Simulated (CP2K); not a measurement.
**C2H5BrGe (SMILES C[CH2][Ge][Br]) at GFN2-xTB**

Aim: the vertical ionisation energy of C2H5BrGe at GFN2-xTB, from 2 runs. 

The calculation is run with CP2K 2026.2.

4 further runs of the same task are left out: 3 that didn't finish, 1 set aside as unsound or not needed.

## 1. The molecule

C2H5BrGe: 9 atoms, total charge 0, spin state singlet. SMILES: `C[CH2][Ge][Br]`. Geometry: a rough force-field guess. This is one conformer, not always the lowest.

Bond lengths: C1–C2 1.460 Å, C2–Ge3 1.945 Å, Ge3–Br4 2.248 Å, C1–H5 1.157 Å, C1–H6 1.152 Å, C1–H7 1.129 Å, C2–H8 1.140 Å, C2–H9 1.111 Å. Some angles: C1–C2–Ge3 109.5°, C2–Ge3–Br4 112.4°, C1–C2–H8 108.4°, C1–C2–H9 110.8°, Ge3–C2–H8 108.6°, Ge3–C2–H9 110.8°, C2–C1–H5 112.0°, C2–C1–H6 112.4°, C2–C1–H7 113.8°, H8–C2–H9 108.6°.

## 2. Energy and gradient at GFN2-xTB

run.inp

```
&GLOBAL
   PROJECT_NAME run
   RUN_TYPE ENERGY_FORCE
   PRINT_LEVEL MEDIUM
&END

&FORCE_EVAL
   METHOD QUICKSTEP
   &DFT
      CHARGE 0
      MULTIPLICITY 1
      &QS
         METHOD XTB
         EPS_DEFAULT 1.0E-10
         &XTB
            GFN_TYPE TBLITE
            &TBLITE
               METHOD GFN2
            &END
            CHECK_ATOMIC_CHARGES F
         &END
      &END
      &POISSON
         PERIODIC NONE
         POISSON_SOLVER ANALYTIC
      &END
      &SCF
         SCF_GUESS ATOMIC
         EPS_SCF 1.0E-06
         MAX_SCF 150
         ADDED_MOS 4
         &DIAGONALIZATION
            ALGORITHM STANDARD
         &END
         &MIXING
            METHOD DIRECT_P_MIXING
            ALPHA 0.4
         &END
         &SMEAR ON
            METHOD FERMI_DIRAC
            ELECTRONIC_TEMPERATURE [K] 300
         &END
      &END
      &PRINT
         &MOMENTS
            PERIODIC F
            REFERENCE COM
            MAX_MOMENT 1
         &END
         &MO ON
            ENERGIES T
            OCCUPATION_NUMBERS T
            NDIGITS 6
            &EACH
               QS_SCF 0
            &END
            ADD_LAST NUMERIC
         &END
         &HIRSHFELD OFF
         &END
      &END
   &END
   &SUBSYS
      &CELL
         ABC [angstrom] 18.3 19.5 19.9
         PERIODIC NONE
      &END
      &COORD
         SCALED T
         C    0.48236066   0.55284615   0.53377136
         C    0.51486885   0.48893846   0.55761055
         Ge   0.56203825   0.44210769   0.48301759
         Br   0.48216940   0.41001538   0.40317839
         H    0.43796175   0.54335385   0.49346985
         H    0.45277596   0.58230769   0.57592714
         H    0.52319672   0.58998462   0.51182663
         H    0.55808743   0.50192821   0.59682161
         H    0.47293443   0.45560000   0.58128392
      &END
   &END
   &PRINT
      &FORCES ON
      &END
   &END
&END
```

Run with:

```sh
OMP_NUM_THREADS=1 cp2k.psmp run.inp > run.out
```

The log of the run:

```text
CP2K| version string:                                       CP2K version 2026.2
[...]
 GLOBAL| Method name                                                        CP2K
[...]
 GLOBAL| Run type                                                   ENERGY_FORCE
[...]
                             - Atoms:                                          9
[...]
                             - Spherical basis functions:                     31
[...]
 Number of electrons:                                                         24
[...]
  *** SCF run converged in    19 steps ***
[...]
  Fermi energy:                                                -0.30757152103419
[...]
 TB_DIPOLE| Moment [Debye]          1.62998893       0.11370930       0.87975801
 TB_DIPOLE| Derivative [a.u.]       0.00000000       0.00000000       0.00000000
[...]
 ENERGY| Total FORCE_EVAL ( QS ) energy [hartree]            -12.881098535374205
 FORCES| Atomic forces [hartree/bohr]
 FORCES|   Atom     x               y               z               |f|
 FORCES|      1 -4.58238424E-02  5.65820739E-02 -1.30642573E-02   7.39731738E-02
 FORCES|      2  2.23730436E-03 -1.55708245E-02  3.76500837E-02   4.08042266E-02
 FORCES|      3  5.67104697E-02 -1.25130681E-02 -5.07190723E-03   5.82956129E-02
 FORCES|      4 -2.66700168E-02 -4.02281498E-03 -1.44996311E-02   3.06220858E-02
 FORCES|      5  2.23744259E-02  5.40289969E-03  1.97177185E-02   3.03083270E-02
 FORCES|      6  1.36745001E-02 -1.25091823E-02 -2.08525528E-02   2.78980386E-02
 FORCES|      7 -1.21536095E-02 -1.45874724E-02  6.43270767E-03   2.00470522E-02
 FORCES|      8 -1.59164652E-02 -9.80244076E-03 -1.26332236E-02   2.25614726E-02
 FORCES|      9  5.56723388E-03  7.02082951E-03  2.32106218E-03   9.25599642E-03
 FORCES| Sum    -6.93889390E-17  3.64291930E-17 -1.63497688E-16
 FORCES| Total atomic force                                       1.81310245E-16
[...]
```

It took 0.22 s on 1 thread of Arm Neoverse V2, shared host.

## 3. The doublet cation

gas.inp

```
&GLOBAL
  PROJECT gas
  RUN_TYPE ENERGY_FORCE
  PRINT_LEVEL MEDIUM
&END GLOBAL

&FORCE_EVAL
  METHOD QS
  &DFT
    CHARGE 1
    MULTIPLICITY 2
    UKS T
    &QS
      METHOD XTB
      EPS_DEFAULT 1.0E-10
      &XTB
        GFN_TYPE TBLITE
        &TBLITE
          METHOD GFN2
        &END TBLITE
        CHECK_ATOMIC_CHARGES F
      &END XTB
    &END QS
    &POISSON
      PERIODIC NONE
      POISSON_SOLVER ANALYTIC
    &END POISSON
    &SCF
      SCF_GUESS ATOMIC
      EPS_SCF 1.0E-06
      MAX_SCF 150
      ADDED_MOS 2
      &DIAGONALIZATION
        ALGORITHM STANDARD
      &END DIAGONALIZATION
      &MIXING
        METHOD DIRECT_P_MIXING
        ALPHA 0.4
      &END MIXING
      &SMEAR ON
        METHOD FERMI_DIRAC
        ELECTRONIC_TEMPERATURE [K] 300
      &END SMEAR
    &END SCF
    &PRINT
      &MOMENTS
        PERIODIC F
        REFERENCE COM
        MAX_MOMENT 1
      &END MOMENTS
      &MO ON
        ENERGIES T
        OCCUPATION_NUMBERS T
        NDIGITS 6
        &EACH
          QS_SCF 0
        &END EACH
        ADD_LAST NUMERIC
      &END MO
      &HIRSHFELD OFF
      &END HIRSHFELD
    &END PRINT
  &END DFT
  &SUBSYS
    &CELL
      ABC [angstrom] 18.3 19.5 19.9
      PERIODIC NONE
    &END CELL
    &COORD
      SCALED T
      C    0.48236066   0.55284615   0.53377136
      C    0.51486885   0.48893846   0.55761055
      Ge   0.56203825   0.44210769   0.48301759
      Br   0.48216940   0.41001538   0.40317839
      H    0.43796175   0.54335385   0.49346985
      H    0.45277596   0.58230769   0.57592714
      H    0.52319672   0.58998462   0.51182663
      H    0.55808743   0.50192821   0.59682161
      H    0.47293443   0.45560000   0.58128392
    &END COORD
  &END SUBSYS
  &PRINT
    &FORCES ON
    &END FORCES
  &END PRINT
&END FORCE_EVAL
```

Run with:

```sh
OMP_NUM_THREADS=1 cp2k.psmp -i gas.inp > gas.out 2>&1
```

The log of the run:

```text
CP2K| version string:                                       CP2K version 2026.2
[...]
 GLOBAL| Method name                                                        CP2K
[...]
 GLOBAL| Run type                                                   ENERGY_FORCE
[...]
                             - Atoms:                                          9
[...]
                             - Spherical basis functions:                     31
[...]
 Number of electrons:                                                         12
[...]
  *** SCF run converged in    26 steps ***
[...]
  Fermi energy:                                                -0.58835672191774
[...]
 TB_DIPOLE| Moment [Debye]          0.25852578       3.80842538       5.36519872
 TB_DIPOLE| Derivative [a.u.]       0.00000000       0.00000000       0.00000000
[...]
 ENERGY| Total FORCE_EVAL ( QS ) energy [hartree]            -12.403922372014264
 FORCES| Atomic forces [hartree/bohr]
 FORCES|   Atom     x               y               z               |f|
 FORCES|      1 -3.46720585E-02  4.29456516E-02 -2.84960067E-02   6.21168498E-02
 FORCES|      2 -4.04817076E-03  1.14274601E-02  6.51060246E-02   6.62251385E-02
 FORCES|      3  3.18081436E-02 -1.95526347E-02 -2.16248904E-02   4.31474149E-02
 FORCES|      4 -1.06908841E-02 -2.44715439E-03 -8.31921279E-03   1.37656409E-02
 FORCES|      5  1.94474625E-02  6.30116592E-03  2.08248169E-02   2.91818692E-02
 FORCES|      6  1.43188812E-02 -1.54930316E-02 -1.77884954E-02   2.75951981E-02
 FORCES|      7 -1.24646172E-02 -1.13165107E-02  8.81087617E-03   1.90016219E-02
 FORCES|      8 -1.06165255E-02 -1.02663286E-02 -1.34135321E-02   1.99507133E-02
 FORCES|      9  6.91776867E-03 -1.59861753E-03 -5.09958026E-03   8.74167147E-03
 FORCES| Sum    -8.93382590E-17  3.16587034E-17  7.54604712E-17
 FORCES| Total atomic force                                       1.21152304E-16
[...]
```

It took 0.26 s on 1 thread of Arm Neoverse V2, shared host.

## 4. What came out

Level: GFN2-xTB.

| quantity | value |
| --- | --- |
| singlet C2H5BrGe: total energy | -12.88110 Eh |
| singlet C2H5BrGe: dipole moment (from atomic charges alone) | 1.86 D |
| singlet C2H5BrGe: HOMO energy | -10.09 eV |
| singlet C2H5BrGe: LUMO energy | -7.47 eV |
| singlet C2H5BrGe: HOMO–LUMO gap | 2.61 eV |
| singlet C2H5BrGe: largest force on an atom | 3.804 eV/Å |
| doublet cation: total energy | -12.40392 Eh |
| doublet cation: HOMO energy (highest over α and β) | -16.15 eV |
| doublet cation: LUMO energy (lowest over α and β) | -15.87 eV |
| doublet cation: largest force on an atom | 3.405 eV/Å |
| vertical ionisation energy (to the doublet cation) | 12.985 eV |

What this shows: Removing an electron at fixed nuclei costs 12.98 eV (299 kcal/mol). The largest force (singlet C2H5BrGe) is 3.80 eV/Å: the shape isn't a stationary point for this species at this level. No empirical shift is applied, and without it xTB methods put this difference several eV too high. The dipole (singlet C2H5BrGe) comes from point charges on the atoms alone, without atomic dipoles, so it is partial.
